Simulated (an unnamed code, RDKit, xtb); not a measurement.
# Isomers of C3H7NOSi2, a sample narrowed down

A sample of isomers of C3H7NOSi2 is drawn. Aim: find which of them has the lowest free energy at 298.15 K, then its properties. The sample is small against all isomers, and the most stable one of this formula need not be in it.

Plan: many cheap relaxations first (GFN2-xTB), then density-functional screening, relaxation at PBE-D3(BJ)/def2-SVP, vibrations (at GFN2-xTB) and a final energy. The numbers are computed, not measured.

### Step 1. Drawing up candidates

Isomers were taken from a list of plausible structures; this is a sample, not all of them. That gives 3 candidates.

```csv
label,SMILES,spin
c218,[SiH3]c1cnc([SiH3])o1,singlet
c703,[SiH3]c1coc([SiH3])n1,singlet
c775,[SiH3]c1ncoc1[SiH3],singlet
```

Candidates are built by distance geometry, with a force field where one applies, in up to four conformers (letters a to d).

### Step 2. Search with GFN2-xTB

All 3 starts are relaxed the same way. One of them, c775a (taken from a list of positional isomers, embedded by distance geometry and MMFF94), in full:

File start.xyz:

```xyz
14
c775a
C      1.001558     0.074742    -0.837098
C      2.099229     1.189965     0.568835
C      0.213843     1.174854    -0.507771
N      2.154858     0.078142    -0.137187
O      0.997825     1.904270     0.389502
Si     0.493306    -1.296490    -2.063362
Si    -1.465678     1.912253    -0.991991
H     -0.187347    -0.679043    -3.221348
H     -0.472095    -2.203104    -1.422898
H      1.686612    -2.073608    -2.539898
H      2.833554     1.559383     1.233784
H     -2.407503     0.745981    -1.289858
H     -2.041701     2.641312     0.132185
H     -1.351738     2.760211    -2.210982
```

Started as:

```bash
$ xtb start.xyz --gfn 2 --opt
```

Output (excerpt; [...] marks lines left out):

```text
* xtb version 6.7.1
[...]
          :  # basis functions                  47          :
[...]
          :  # electrons                        38          :
[...]
          :  Hamiltonian                  GFN2-xTB          :
[...]
          :  net charge                          0          :
          :  unpaired electrons                  0          :
[...]
   *** convergence criteria satisfied after 13 iterations ***
[...]
   *** GEOMETRY OPTIMIZATION CONVERGED AFTER 9 ITERATIONS ***
[...]
   *** convergence criteria satisfied after 3 iterations ***
[...]
         ::                     SUMMARY                     ::
         :::::::::::::::::::::::::::::::::::::::::::::::::::::
         :: total energy             -20.434140503719 Eh    ::
         :: gradient norm              0.000663588472 Eh/a0 ::
         :: HOMO-LUMO gap              3.823236213865 eV    ::
         ::.................................................::
         :: SCC energy               -20.656800298153 Eh    ::
         :: -> isotropic ES            0.041059496941 Eh    ::
         :: -> anisotropic ES          0.005344606028 Eh    ::
         :: -> anisotropic XC          0.009466216351 Eh    ::
         :: -> dispersion             -0.011798827086 Eh    ::
         :: repulsion energy           0.222659794434 Eh    ::
         :: add. restraining           0.000000000000 Eh    ::
         :: total charge              -0.000000000000 e     ::
         :::::::::::::::::::::::::::::::::::::::::::::::::::::
[...]
        19        2.0000           -0.3872379             -10.5373 (HOMO)
        20                         -0.2467365              -6.7140 (LUMO)
[...]
     #   Z          covCN         q      C6AA      α(0)
     1   6          3.047    -0.057    29.358     8.887
     2   6          3.173     0.186    23.700     7.952
     3   6          2.999    -0.019    28.462     8.751
     4   7          1.897    -0.281    28.149     7.866
     5   8          1.732    -0.214    17.542     5.655
     6  14          3.647     0.440    99.031    19.081
     7  14          3.639     0.438    99.164    19.098
     8   1          0.917    -0.102     5.634     3.712
     9   1          0.917    -0.094     5.368     3.624
    10   1          0.919    -0.075     4.775     3.417
    11   1          0.926     0.041     2.435     2.440
    12   1          0.919    -0.094     5.358     3.620
    13   1          0.918    -0.082     4.962     3.484
    14   1          0.918    -0.087     5.143     3.547
[...]
molecular dipole:
                 x           y           z       tot (Debye)
 q only:       -0.666      -0.042      -0.409
   full:       -0.501       0.382      -0.025       1.603
molecular quadrupole (traceless):
[...]
          | TOTAL ENERGY              -20.434140503719 Eh   |
          | GRADIENT NORM               0.000663588472 Eh/α |
          | HOMO-LUMO GAP               3.823236213865 eV   |
           -------------------------------------------------
[...]
```

### Step 3. The minima found

3 of the 3 relaxations converged. 3 distinct structures remain:

```csv
label,start,SMILES after,spin,energy (kcal/mol)
c218a,drawn,[SiH3]c1cnc([SiH3])o1,singlet,0.0
c775a,drawn,[SiH3]c1ncoc1[SiH3],singlet,1.5
c703a,drawn,[SiH3]c1coc([SiH3])n1,singlet,2.1
```

### Step 4. Single points on the low minima

A choice of the minima (the low ones first, few conformers of a pattern, up to a cap) and the lowest that fell apart get a single point at r2SCAN-D4/def2-SVP on the tight-binding geometry, and one at HF/STO-3G for comparison. The lowest singlets are also tried as triplets at the same geometry (label ending in t). The first, c218a:

File input.yaml:

```yaml
crystal:
  periodic: [false, false, false]
  atoms:
    - {symbol: C, position_ang: [1.255738, 0.303609, -0.948691]}
    - {symbol: C, position_ang: [1.327620, 1.297486, -0.008121]}
    - {symbol: C, position_ang: [-0.704764, 1.142346, -0.582575]}
    - {symbol: N, position_ang: [0.090644, 1.807805, 0.204920]}
    - {symbol: O, position_ang: [-0.051314, 0.214481, -1.308191]}
    - {symbol: Si, position_ang: [2.490566, -0.844592, -1.755592]}
    - {symbol: Si, position_ang: [-2.557203, 1.368023, -0.767244]}
    - {symbol: H, position_ang: [2.466783, -0.624509, -3.202576]}
    - {symbol: H, position_ang: [2.119156, -2.228454, -1.454891]}
    - {symbol: H, position_ang: [3.798838, -0.515029, -1.193067]}
    - {symbol: H, position_ang: [2.186767, 1.664185, 0.515231]}
    - {symbol: H, position_ang: [-3.189030, 1.146489, 0.532554]}
    - {symbol: H, position_ang: [-2.820132, 2.723429, -1.249045]}
    - {symbol: H, position_ang: [-2.994692, 0.369775, -1.743783]}
basis:
  gaussian:
    orbitals: def2-SVP
scf:
  lower_state_search: "off"
magnetization:
  spin_polarized: false
output: {orbitals: {seedname: orbitals}}
hamiltonian:
  xc: {name: r2SCAN}
  dispersion: d4
```

Started as:

```bash
$ dft run input.yaml --threads 2 --pin off --max-ram 5220MiB --events-out events.jsonl --progress --plain --runs-dir runs
```

Output (excerpt; [...] marks lines left out):

```text
Warning: RAYON_NUM_THREADS=2 ignored (pool sized by the plan → 2); use --threads N
Functional definition: r2SCAN
  name "r2SCAN"
[...]
1587 factors; their error is unknown
[...]
mean field -22501.18936756 eV, -826.9034574039 hartree, gradient 8.9e-6 eV, S^2 0.000000; 0 other end points of the search recorded, 0 dependent functions left out
reference -22501.18938047 eV, -826.9034578784 hartree; 34, 34 occupied and 107, 107 virtual orbitals, 1587 factors
Total energy: -22501.28785357 eV, -826.9070766981 hartree
Checks for a lower state left out: stability, starts, cluster_reference, orbital_swaps, neighbouring_geometries, increment
```

It took 3.6 s on 2 threads of Arm Neoverse V1, shared host; peak memory 0.18 GiB.

Relative energies in kcal/mol, each column from its lowest structure that stays in one piece:

```csv
label,SMILES,spin,GFN2-xTB,HF/STO-3G,r2SCAN-D4/def2-SVP
c218a,[SiH3]c1cnc([SiH3])o1,singlet,0.0,0.0,0.0
c775a,[SiH3]c1ncoc1[SiH3],singlet,1.5,3.1,0.7
c703a,[SiH3]c1coc([SiH3])n1,singlet,2.1,0.9,0.9
c218at,[SiH3]c1cnc([SiH3])o1,triplet,–,–,88.4
c775at,[SiH3]c1ncoc1[SiH3],triplet,–,–,88.7
c703at,[SiH3]c1coc([SiH3])n1,triplet,–,–,94.3
```

### Step 5. Refinement at PBE-D3(BJ)/def2-SVP

3 candidates are relaxed at PBE-D3(BJ)/def2-SVP (chosen among the lowest in one piece). The first, c218a:

Edit input.yaml of step 4 so:

```diff
@@ -6,3 +6,3 @@
     - {symbol: C, position_ang: [-0.704764, 1.142346, -0.582575]}
-    - {symbol: N, position_ang: [0.090644, 1.807805, 0.204920]}
+    - {symbol: "N", position_ang: [0.090644, 1.807805, 0.204920]}
     - {symbol: O, position_ang: [-0.051314, 0.214481, -1.308191]}
@@ -18,11 +18,5 @@
 basis:
-  gaussian:
-    orbitals: def2-SVP
-scf:
-  lower_state_search: "off"
-magnetization:
-  spin_polarized: false
-output: {orbitals: {seedname: orbitals}}
-hamiltonian:
-  xc: {name: r2SCAN}
-  dispersion: d4
+  gaussian: {orbitals: def2-SVP}
+hamiltonian: {xc: {name: PBE}, dispersion: d3bj}
+scf: {lower_state_search: off}
+relax: {f_tol: 0.006}
```

Started as:

```bash
$ dft run input.yaml --threads 2 --pin off --max-ram 5220MiB --events-out events.jsonl --progress --plain --runs-dir runs
```

Output (excerpt; [...] marks lines left out):

```text
Warning: RAYON_NUM_THREADS=2 ignored (pool sized by the plan → 2); use --threads N
[...]
Functional definition: PBE
  name "PBE"
[...]
1587 factors; their error is unknown
[...]
mean field -22490.15949548 eV, -826.4981170812 hartree, gradient 2.0e-6 eV, S^2 0.000000; 0 other end points of the search recorded, 0 dependent functions left out
[...]
reference -22490.15953962 eV, -826.4981187034 hartree; 34, 34 occupied and 107, 107 virtual orbitals, 1587 factors
relax step   1: F+E_penalty+E_count = -22490.51115573 eV  Δ(F+E_penalty+E_count) = +0.000e0 eV  max|allowed force component| = 9.517e-1 eV/Å  Δτ_max = 0.0000 Å  (20 SCF iters, accepted)
[...]
relax step   6: F+E_penalty+E_count = -22490.67068295 eV  Δ(F+E_penalty+E_count) = -2.707e-5 eV  max|allowed force component| = 1.183e-2 eV/Å  Δτ_max = 0.0064 Å  (14 SCF iters, accepted)
[...]
Atom 5 at     2.516031    -0.851997    -1.757269 Å, force    -0.000794    -0.000865    -0.000181 eV/Å
Atom 6 at    -2.589635     1.382271    -0.759708 Å, force     0.000785     0.000506     0.001321 eV/Å
Atom 7 at     2.549363    -0.650446    -3.246162 Å, force     0.000454     0.001053    -0.000214 eV/Å
Atom 8 at     2.185625    -2.289644    -1.469781 Å, force    -0.000162    -0.000260     0.000570 eV/Å
Atom 9 at     3.849937    -0.504066    -1.162579 Å, force    -0.000199     0.000052    -0.000104 eV/Å
Atom 10 at     2.230327     1.657078     0.512897 Å, force     0.000162     0.000615     0.000870 eV/Å
Atom 11 at    -3.249081     1.171502     0.571820 Å, force     0.000059     0.000133     0.000202 eV/Å
Atom 12 at    -2.874502     2.773790    -1.245153 Å, force     0.000154     0.000059    -0.000297 eV/Å
Atom 13 at    -3.090873     0.375552    -1.752573 Å, force    -0.000341    -0.000131    -0.000152 eV/Å
Dipole moment:     0.079490    -0.151912    -0.125003 e Å
Checks for a lower state left out: stability, starts, cluster_reference, orbital_swaps, neighbouring_geometries, increment
```

Run time: 17 s. Hardware: 2 threads of Arm Neoverse V1, shared host; peak memory 0.18 GiB.

Energy change by step (eV): 0.0000, -0.1429, -0.1588, -0.1593, -0.1595, -0.1595, -0.1595.

After the run. Bond lengths: C1–C2 1.383 Å, C2–N4 1.380 Å, C3–N4 1.314 Å, C1–O5 1.379 Å, C3–O5 1.376 Å, C1–Si6 1.875 Å, C3–Si7 1.890 Å, Si6–H8 1.503 Å, Si6–H9 1.503 Å, Si6–H10 1.501 Å, C2–H11 1.097 Å, Si7–H12 1.501 Å, Si7–H13 1.501 Å, Si7–H14 1.500 Å. Some angles: C1–C2–N4 109.9°, C2–C1–O5 106.3°, C2–C1–Si6 134.0°, O5–C1–Si6 119.7°, C2–N4–C3 105.2°, N4–C3–O5 112.8°, N4–C3–Si7 127.2°, O5–C3–Si7 120.0°, C1–O5–C3 105.8°, C1–C2–H11 128.0°.

### Step 6. The relaxed candidates

```csv
label,spin,r2SCAN-D4/def2-SVP (kcal/mol),"PBE-D3(BJ)/def2-SVP, relaxed (kcal/mol)",time
c775a,singlet,0.7,0.0,48 s
c218a,singlet,0.0,0.4,17 s
c703a,singlet,0.9,1.3,17 s
```

c775a: Bond lengths: C1–C3 1.389 Å, C1–N4 1.402 Å, C2–N4 1.301 Å, C2–O5 1.358 Å, C3–O5 1.386 Å, C1–Si6 1.882 Å, C3–Si7 1.880 Å, Si6–H8 1.502 Å, Si6–H9 1.502 Å, Si6–H10 1.502 Å, C2–H11 1.097 Å, Si7–H12 1.499 Å, Si7–H13 1.503 Å, Si7–H14 1.503 Å. Some angles: C1–C3–O5 106.8°, C1–C3–Si7 136.0°, O5–C3–Si7 117.2°, C3–C1–N4 108.7°, C3–C1–Si6 131.8°, N4–C1–Si6 119.5°, C1–N4–C2 104.8°, N4–C2–O5 114.6°, C2–O5–C3 105.1°, N4–C2–H11 128.7°.

c218a: Bond lengths: C1–C2 1.383 Å, C2–N4 1.380 Å, C3–N4 1.314 Å, C1–O5 1.379 Å, C3–O5 1.376 Å, C1–Si6 1.875 Å, C3–Si7 1.890 Å, Si6–H8 1.503 Å, Si6–H9 1.503 Å, Si6–H10 1.501 Å, C2–H11 1.097 Å, Si7–H12 1.501 Å, Si7–H13 1.501 Å, Si7–H14 1.500 Å. Some angles: C1–C2–N4 109.9°, C2–C1–O5 106.3°, C2–C1–Si6 134.0°, O5–C1–Si6 119.7°, C2–N4–C3 105.2°, N4–C3–O5 112.8°, N4–C3–Si7 127.2°, O5–C3–Si7 120.0°, C1–O5–C3 105.8°, C1–C2–H11 128.0°.

c703a: Bond lengths: C1–C2 1.379 Å, C1–N4 1.399 Å, C3–N4 1.310 Å, C2–O5 1.361 Å, C3–O5 1.382 Å, C1–Si6 1.878 Å, C3–Si7 1.890 Å, Si6–H8 1.503 Å, Si6–H9 1.504 Å, Si6–H10 1.503 Å, C2–H11 1.095 Å, Si7–H12 1.501 Å, Si7–H13 1.500 Å, Si7–H14 1.501 Å. Some angles: C1–C2–O5 108.9°, C2–C1–N4 107.5°, C2–C1–Si6 130.0°, N4–C1–Si6 122.4°, C1–N4–C3 106.0°, N4–C3–O5 112.7°, N4–C3–Si7 127.2°, O5–C3–Si7 120.1°, C2–O5–C3 104.9°, C1–C2–H11 134.4°.

(Part 1 of 2 ends here.)
